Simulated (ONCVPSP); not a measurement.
# Bi, ONCV: a sweep of the scale of all radii

One potential is built and tested. Then the scale of all radii is changed, to learn what it costs or gains.

The numbers are computed with ONCVPSP 4.0.1 (PBE, scalar-relativistic, spin-unpolarised reference atom).

## 1. The design

Typed settings, in words:

```json
{"element": "bismuth (Bi, Z = 83)", "type": "optimised norm-conserving Vanderbilt (ONCV)", "frozen core": "[Kr] 4d10 4f14", "valence charge": "23", "reference configuration": "5s2 5p6 5d10 6s1 6p4", "partial waves": "5s+6s: rc 1.55 bohr, ncon 4, nbas 9, qcut 9.1 1/bohr, 2 projectors; 5p+6p: rc 1.45 bohr, ncon 4, nbas 7, qcut 10.2 1/bohr, 2 projectors; 5d: rc 1.35 bohr, ncon 4, nbas 8, qcut 6.2 1/bohr, local", "local potential": "the d channel", "core correction": "Teter function, fcfact 4.75, rcfact 1.1"}
```

An earlier all-electron run gives the scale for the radii.

All-electron outer shells of the reference configuration (PBE, scalar-relativistic, ld1.x):

| shell | level (eV) | outermost node (bohr) | outermost maximum (bohr) |
| --- | --- | --- | --- |
| 4d | -431.83 | 0.19 | 0.38 |
| 5s | -159.55 | 0.44 | 0.77 |
| 4f | -154.36 | – | 0.34 |
| 5p | -97.60 | 0.48 | 0.86 |
| 5d | -28.70 | 0.51 | 1.03 |
| 6s | -15.50 | 0.98 | 1.86 |
| 6p | -5.24 | 1.14 | 2.41 |

## 2. Generation of the first potential

Bi.dat

```
# ATOM AND REFERENCE CONFIGURATION
# atsym  z   nc   nv     iexc    psfile
  Bi 83.00   10    5        4      upf
#
#   n    l    f
    1    0    2.00
    2    0    2.00
    2    1    6.00
    3    0    2.00
    3    1    6.00
    3    2   10.00
    4    0    2.00
    4    1    6.00
    4    2   10.00
    4    3   14.00
    5    0    2.00
    5    1    6.00
    5    2   10.00
    6    0    1.00
    6    1    4.00
#
# PSEUDOPOTENTIAL AND OPTIMIZATION
# lmax
    2
#
#   l,   rc,      ep,       ncon, nbas, qcut
    0    1.55    0.00    4    9    9.10
    1    1.45    0.00    4    7   10.20
    2    1.35    0.00    4    8    6.20
#
# LOCAL POTENTIAL
# lloc, lpopt,  rc(5),   dvloc0
    2    5    1.35    0.00
#
# VANDERBILT-KLEINMAN-BYLANDER PROJECTORs
# l, nproj, debl
    0    2    2.80
    1    2    2.70
    2    0    2.70
#
# MODEL CORE CHARGE
# icmod, fcfact, rcfact
    3    4.75    1.10
#
# LOG DERIVATIVE ANALYSIS
# epsh1, epsh2, depsh
   -7.00    5.00    0.04
#
# OUTPUT GRID
# rlmax, drl
    6.00    0.01
#
# TEST CONFIGURATIONS
# ncnf
    4
# nvcnf
#   n    l    f
    5
    5    0    2.00
    5    1    6.00
    5    2   10.00
    6    0    2.00
    6    1    3.00
#
    5
    5    0    2.00
    5    1    6.00
    5    2   10.00
    6    0    2.00
    6    1    2.00
#
    5
    5    0    2.00
    5    1    6.00
    5    2   10.00
    6    0    2.00
    6    1    1.00
#
    5
    5    0    2.00
    5    1    6.00
    5    2   10.00
    6    0    0.00
    6    1    5.00
#
```

Command:

```bash
$ oncvpsp.x < Bi.dat > Bi.out
```

Output in Bi.out (without the consistency checks and plot data):

```text
ONCVPSP  (Optimized Norm-Conservinng Vanderbilt PSeudopotential)
scalar-relativistic version 4.0.1

#   n    l    f        energy (Ha)
    1    0    2.00    -3.3328198E+03
    2    0    2.00    -5.9885868E+02
    2    1    6.00    -5.1214567E+02
    3    0    2.00    -1.4460706E+02
    3    1    6.00    -1.1984098E+02
    3    2   10.00    -9.5006628E+01
    4    0    2.00    -3.3242585E+01
    4    1    6.00    -2.5130377E+01
    4    2   10.00    -1.5869368E+01
    4    3   14.00    -5.6725999E+00
    5    0    2.00    -5.8632701E+00
    5    1    6.00    -3.5868097E+00
    5    2   10.00    -1.0547563E+00
    6    0    1.00    -5.6963912E-01
    6    1    4.00    -1.9267497E-01

Reference configufation results
  iterations    20
  all-electron total energy (Ha)   -2.15304003D+04

Begin loop to  construct optimized pseudo wave functions
and semi-local pseudopoentials for all angular momenta

Calculating optimized projector #   1

 for l=   0

    Fraction of norm inside rc  0.987888
    Optimizing pswf for qcut=   9.11 a_B^-1,  ecut=  41.50 Ha
    Residual kinetic energy error=  2.32D-07 Ha

    Energy error per electron        Cutoff
         Ha          eV             Ha
         0.01000     0.27211       20.52
         0.00100     0.02721       27.22
         0.00010     0.00272       32.17
         0.00001     0.00027       36.26

Calculating optimized projector #   2

 for l=   0

    Fraction of norm inside rc  0.189396
    Optimizing pswf for qcut=   9.11 a_B^-1,  ecut=  41.50 Ha
    Residual kinetic energy error=  1.57D-06 Ha

    Energy error per electron        Cutoff
         Ha          eV             Ha
         0.01000     0.27211       20.53
         0.00100     0.02721       28.46
         0.00010     0.00272       33.76
         0.00001     0.00027       38.15

Calculating optimized projector #   1

 for l=   1

    Fraction of norm inside rc  0.932849
    Optimizing pswf for qcut=  10.19 a_B^-1,  ecut=  51.92 Ha
    Residual kinetic energy error=  4.75D-07 Ha

    Energy error per electron        Cutoff
         Ha          eV             Ha
         0.01000     0.27211       15.75
         0.00100     0.02721       32.85
         0.00010     0.00272       40.11
         0.00001     0.00027       45.23

Calculating optimized projector #   2

 for l=   1

    Fraction of norm inside rc  0.047109
    Optimizing pswf for qcut=  10.19 a_B^-1,  ecut=  51.92 Ha
    Residual kinetic energy error=  6.76D-07 Ha

    Energy error per electron        Cutoff
         Ha          eV             Ha
         0.01000     0.27211       12.22
         0.00100     0.02721       28.83
         0.00010     0.00272       38.89
         0.00001     0.00027       45.48

Calculating optimized projector #   1

 for l=   2

    Fraction of norm inside rc  0.662499
    Optimizing pswf for qcut=   6.19 a_B^-1,  ecut=  19.13 Ha
    Residual kinetic energy error=  1.57D-02 Ha

    Energy error per electron        Cutoff
         Ha          eV             Ha
         0.01000     0.27211       20.34
         0.00100     0.02721       65.85
         0.00010     0.00272      122.13
         0.00001     0.00027      139.45

Construct Vanderbilt / Kleinmman-Bylander projectors

B matrix Hermiticity error, ll=   0
   1   2    1.4631E-03

  Orthonormal projector coefficients -9.7756E+00  5.1647E+00

B matrix Hermiticity error, ll=   1
   1   2    5.7574E-04

  Orthonormal projector coefficients -6.6959E+00  3.4285E+00

Model core correction analysis
  based on d2Exc/dn_idn_j

d2excae - all-electron derivatives

   -3.174513D-02   -2.737611D-02   -1.691399D-02   -2.501584D-03
   -1.379421D-03
   -2.737616D-02   -2.672944D-02   -1.990022D-02   -3.328763D-03
   -1.394031D-03
   -1.691405D-02   -1.990025D-02   -2.064991D-02   -8.957851D-03
   -3.584881D-03
   -2.501535D-03   -3.328609D-03   -8.957467D-03   -2.331342D-02
   -1.712904D-02
   -1.379430D-03   -1.393999D-03   -3.584683D-03   -1.712855D-02
   -2.051269D-02

d2excps - pseudofunction derivatives with no core correction

   -5.566983D-02   -3.584815D-02   -1.910395D-02   -5.665444D-03
   -2.182371D-03
   -3.585007D-02   -3.242627D-02   -2.225578D-02   -4.423500D-03
   -1.902373D-03
   -1.910414D-02   -2.225590D-02   -2.208835D-02   -9.234117D-03
   -3.773184D-03
   -5.667455D-03   -4.423383D-03   -9.233728D-03   -2.372027D-02
   -1.722654D-02
   -2.182604D-03   -1.902366D-03   -3.772984D-03   -1.722605D-02
   -2.055589D-02

rms 2nd derivative error    5.642105E-03

rmatch, rhocmatch    0.7014   31.5675

Teter function model core charge with specified parameters

d2excps - pseudofunction derivatives with core correction

   -3.492174D-02   -2.905552D-02   -1.742773D-02   -3.112384D-03
   -1.599988D-03
   -2.905558D-02   -2.892645D-02   -2.132279D-02   -3.619709D-03
   -1.596372D-03
   -1.742781D-02   -2.132284D-02   -2.195632D-02   -9.023736D-03
   -3.675004D-03
   -3.112359D-03   -3.619559D-03   -9.023344D-03   -2.340623D-02
   -1.715971D-02
   -1.600008D-03   -1.596350D-03   -3.674806D-03   -1.715922D-02
   -2.053120D-02

rms 2nd derivative error    1.057754E-03

Pseudoatom total energy -215.909535

Diagnostic tests using Vanderbilt-Kleinman-Bylander pseudopotentials
  1 or more projectors used as specified by nproj input data

   l    rcore       rmatch      e in        delta e   norm test  slope test

   0   1.5541243   1.6013109  -5.8632701  -0.0000047   1.0008599   1.0008171
   0   1.5541243   1.6013109  -0.5696391  -0.0000081   0.9999093   0.9999493

   1   1.4551507   1.4993322  -3.5868097  -0.0000126   1.0004553   1.0004548
   1   1.4551507   1.4993322  -0.1926750   0.0000078   1.0000304   1.0000467

   2   1.3543540   1.3954751  -1.0547563  -0.0000124   0.9999981   1.0000233

 Testing for bound ghosts
   n   l    E NL Schr. Eq   E Basis Diag.   E Cutoff

   1   0       -5.863275       -5.863255    145.94
   2   0       -0.569647       -0.558288    145.94

   2   1       -3.586822       -3.586637    106.03
   3   1       -0.192667       -0.101264    106.03

 Testing for highly-localized positive-energy ghosts
       l    <radius>/rc     E Basis Diag.   E Cutoff

Test configuration 0

   n   l     f        eae           eps        diff
   1   0  2.0000-3332.81984785
   2   0  2.0000 -598.85867560
   2   1  6.0000 -512.14567323
   3   0  2.0000 -144.60706234
   3   1  6.0000 -119.84097707
   3   2 10.0000  -95.00662778
   4   0  2.0000  -33.24258481
   4   1  6.0000  -25.13037720
   4   2 10.0000  -15.86936764
   4   3 14.0000   -5.67259995
   5   0  2.0000   -5.86327008   -5.86327479   -4.71D-06
   5   1  6.0000   -3.58680971   -3.58682228   -1.26D-05
   5   2 10.0000   -1.05475632   -1.05476873   -1.24D-05
   6   0  1.0000   -0.56963912   -0.56964722   -8.09D-06
   6   1  4.0000   -0.19267497   -0.19266719    7.78D-06

    Total energies and differences
      AE_ref= -2.15304003D+04  AE_tst= -2.15304003D+04  dif=  0.00D+00
      PS_ref= -2.15909535D+02  PS_tst= -2.15909535D+02  dif=  3.13D-13
      PSP excitation error= -3.13D-13

Test configuration 1

   n   l     f        eae           eps        diff
   1   0  2.0000-3332.75421798
   2   0  2.0000 -598.79428078
   2   1  6.0000 -512.08138403
   3   0  2.0000 -144.54214705
   3   1  6.0000 -119.77607724
   3   2 10.0000  -94.94182022
   4   0  2.0000  -33.17748489
   4   1  6.0000  -25.06533529
   4   2 10.0000  -15.80441584
   4   3 14.0000   -5.60767186
   5   0  2.0000   -5.79868576   -5.79703004    1.66D-03
   5   1  6.0000   -3.52272823   -3.52245618    2.72D-04
   5   2 10.0000   -0.99525491   -0.99550743   -2.53D-04
   6   0  2.0000   -0.53201880   -0.53189911    1.20D-04
   6   1  3.0000   -0.16798113   -0.16797868    2.45D-06

    Total energies and differences
      AE_ref= -2.15304003D+04  AE_tst= -2.15307709D+04  dif= -3.71D-01
      PS_ref= -2.15909535D+02  PS_tst= -2.16280087D+02  dif= -3.71D-01
      PSP excitation error=  2.08D-05

Test configuration 2

   n   l     f        eae           eps        diff
   1   0  2.0000-3333.05543613
   2   0  2.0000 -599.09456519
   2   1  6.0000 -512.38174460
   3   0  2.0000 -144.84215052
   3   1  6.0000 -120.07608831
   3   2 10.0000  -95.24180094
   4   0  2.0000  -33.47732570
   4   1  6.0000  -25.36515734
   4   2 10.0000  -16.10420016
   4   3 14.0000   -5.90741012
   5   0  2.0000   -6.09791913   -6.09644430    1.47D-03
   5   1  6.0000   -3.82194559   -3.82173262    2.13D-04
   5   2 10.0000   -1.29325378   -1.29347222   -2.18D-04
   6   0  2.0000   -0.81253368   -0.81239054    1.43D-04
   6   1  2.0000   -0.42038539   -0.42036792    1.75D-05

    Total energies and differences
      AE_ref= -2.15304003D+04  AE_tst= -2.15304800D+04  dif= -7.97D-02
      PS_ref= -2.15909535D+02  PS_tst= -2.15989159D+02  dif= -7.96D-02
      PSP excitation error= -1.04D-04

Test configuration 3

   n   l     f        eae           eps        diff
   1   0  2.0000-3333.40610918
   2   0  2.0000 -599.44336830
   2   1  6.0000 -512.73069052
   3   0  2.0000 -145.19035973
   3   1  6.0000 -120.42431021
   3   2 10.0000  -95.58997175
   4   0  2.0000  -33.82515042
   4   1  6.0000  -25.71293290
   4   2 10.0000  -16.45189017
   4   3 14.0000   -6.25499593
   5   0  2.0000   -6.44427639   -6.44329494    9.81D-04
   5   1  6.0000   -4.16807317   -4.16801635    5.68D-05
   5   2 10.0000   -1.63658387   -1.63673466   -1.51D-04
   6   0  2.0000   -1.12842244   -1.12826419    1.58D-04
   6   1  1.0000   -0.70538934   -0.70535370    3.56D-05

    Total energies and differences
      AE_ref= -2.15304003D+04  AE_tst= -2.15299197D+04  dif=  4.81D-01
      PS_ref= -2.15909535D+02  PS_tst= -2.15428585D+02  dif=  4.81D-01
      PSP excitation error= -3.48D-04

Test configuration 4

   n   l     f        eae           eps        diff
   1   0  2.0000-3332.88236631
   2   0  2.0000 -598.91998706
   2   1  6.0000 -512.20686585
   3   0  2.0000 -144.66893196
   3   1  6.0000 -119.90282938
   3   2 10.0000  -95.06838897
   4   0  2.0000  -33.30464828
   4   1  6.0000  -25.19237938
   4   2 10.0000  -15.93127691
   4   3 14.0000   -5.73448366
   5   0  2.0000   -5.92474610   -5.92660008   -1.85D-03
   5   1  6.0000   -3.64769921   -3.64808876   -3.90D-04
   5   2 10.0000   -1.11094528   -1.11075851    1.87D-04
   6   1  5.0000   -0.21557519   -0.21557601   -8.26D-07

    Total energies and differences
      AE_ref= -2.15304003D+04  AE_tst= -2.15300174D+04  dif=  3.83D-01
      PS_ref= -2.15909535D+02  PS_tst= -2.15526477D+02  dif=  3.83D-01
      PSP excitation error= -1.66D-04
```

Run time: 4.6 s. Hardware: 1 thread, shared host.

All-electron and pseudo partial waves u(r) = r·R(r), from the program's wave files:

```csv
r (bohr),5p AE,5p PS
0.078,0.1302,0.0217
0.155,0.3575,0.0843
0.232,-0.3197,0.1845
0.310,-0.6708,0.3181
0.388,-0.4995,0.4742
0.465,-0.0697,0.6384
0.542,0.3935,0.7987
0.620,0.7774,0.9427
0.698,1.0367,1.0556
0.775,1.1762,1.1278
0.852,1.2218,1.1568
0.930,1.1985,1.1433
1.008,1.1293,1.0926
1.085,1.0352,1.0150
1.162,0.9291,0.9200
1.240,0.8191,0.8160
1.318,0.7128,0.7120
1.395,0.6151,0.6148
1.472,0.5266,0.5264
1.550,0.4468,0.4466
1.628,0.3770,0.3769
1.705,0.3174,0.3172
1.782,0.2662,0.2660
1.860,0.2220,0.2219
1.938,0.1846,0.1845
2.015,0.1535,0.1535
```

Densities times 4π (e/bohr³); a dash where the program caps the true core:

```csv
r (bohr),pseudo valence,true core,model core
0.078,9.397,–,145.2
0.232,13.46,–,112.4
0.388,20.88,–,66.01
0.542,27.97,–,28.9
0.698,30.46,32.75,8.663
0.852,27.03,6.893,1.599
1.008,19.41,1.527,0.1157
1.162,11.94,0.3706,6.475e-05
1.318,6.924,0.09346,0.00289
1.472,4.101,0.02506,0.0002495
1.628,2.526,0.006807,0.0001028
1.782,1.659,0.001927,7.927e-05
1.938,1.147,0.0005481,2.702e-07
```

## 3. Transferability, from the output's test configurations

Excitation and ionisation energies from 5s2 5p6 5d10 6s1 6p4, with the error of the potential.

| valence configuration | charge | ΔE all-electron (eV) | error AE − PS (meV) |
| --- | --- | --- | --- |
| 5s2 5p6 5d10 6s2 6p3 | 0 | -10.083 | +0.6 |
| 5s2 5p6 5d10 6s2 6p2 | +1 | -2.170 | -2.8 |
| 5s2 5p6 5d10 6s2 6p1 | +2 | 13.078 | -9.5 |
| 5s2 5p6 5d10 6s0 6p5 | 0 | 10.419 | -4.5 |

[end of part 1 of 3]
